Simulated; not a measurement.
# Ag3Sb: the cost of one run

Computed with an electronic-structure code (DFT PBE, scalar-relativistic, plane waves, PAW, unless a step's input says otherwise).

### Step 1. The system as given

It takes space group P-6m2 (No. 187, hexagonal). The conventional cell has a = 3.143 Å, b = 3.143 Å, c = 9.616 Å, α = 90.00°, β = 90.00°, γ = 120.00°. Ag (site symmetry -6m2) is surrounded by 12 Ag at 2.90 to 3.14 Å. Ag (site symmetry 3m) has 9 Ag at 2.90 to 3.14 Å and 3 Sb at 3.12 Å as nearest neighbours. Around Sb (site symmetry -6m2) lie 6 Ag at 3.12 Å and 6 Sb at 3.14 Å.

As a file:

```cif
data_structure
_symmetry_space_group_name_H-M 'P 1'
_symmetry_Int_Tables_number 1
_cell_length_a 3.1432
_cell_length_b 3.1432
_cell_length_c 9.6156
_cell_angle_alpha 90.000
_cell_angle_beta 90.000
_cell_angle_gamma 120.000
_cell_volume 82.27
loop_
_atom_site_label
_atom_site_type_symbol
_atom_site_fract_x
_atom_site_fract_y
_atom_site_fract_z
_atom_site_occupancy
Ag1 Ag 0.00000 0.00000 0.50000 1
Ag2 Ag 0.33333 0.66667 0.26448 1
Ag3 Ag 0.33333 0.66667 0.73552 1
Sb1 Sb 0.00000 0.00000 0.00000 1
```

The structure comes from the Materials Project (structure only).

### Step 2. A single atom displaced

Against the listed cell: atom 3 (Ag) moved by 0.04 Å.

input.yaml

```yaml
crystal:
  lattice:
    - [3.1431918952, 0.0, 0.0]
    - [-1.5715959476, 2.7220840302, 0.0]
    - [0.0, 0.0, 9.615561]
  atoms:
    - { symbol: Ag, position: [0.0, 0.0, 0.5] }
    - { symbol: Ag, position: [0.33333333, 0.66666667, 0.264478] }
    - { symbol: Ag, position: [0.3415990557, 0.6831981215, 0.735522] }
    - { symbol: Sb, position: [0.0, 0.0, 0.0] }
basis:
  ecutwfc: 420
kpoints:
  mp_grid: { grid: [15, 15, 4] }
hamiltonian:
  xc: pbe
scf:
  occupations: { method: gaussian, width: 0.1 }
output:
  forces: true
  stress: true
  eigenvalues: true
```

What time and memory should one allow on 1 thread of an Arm CPU, shared host?

About 58 s, with a peak of 0.79 GiB.
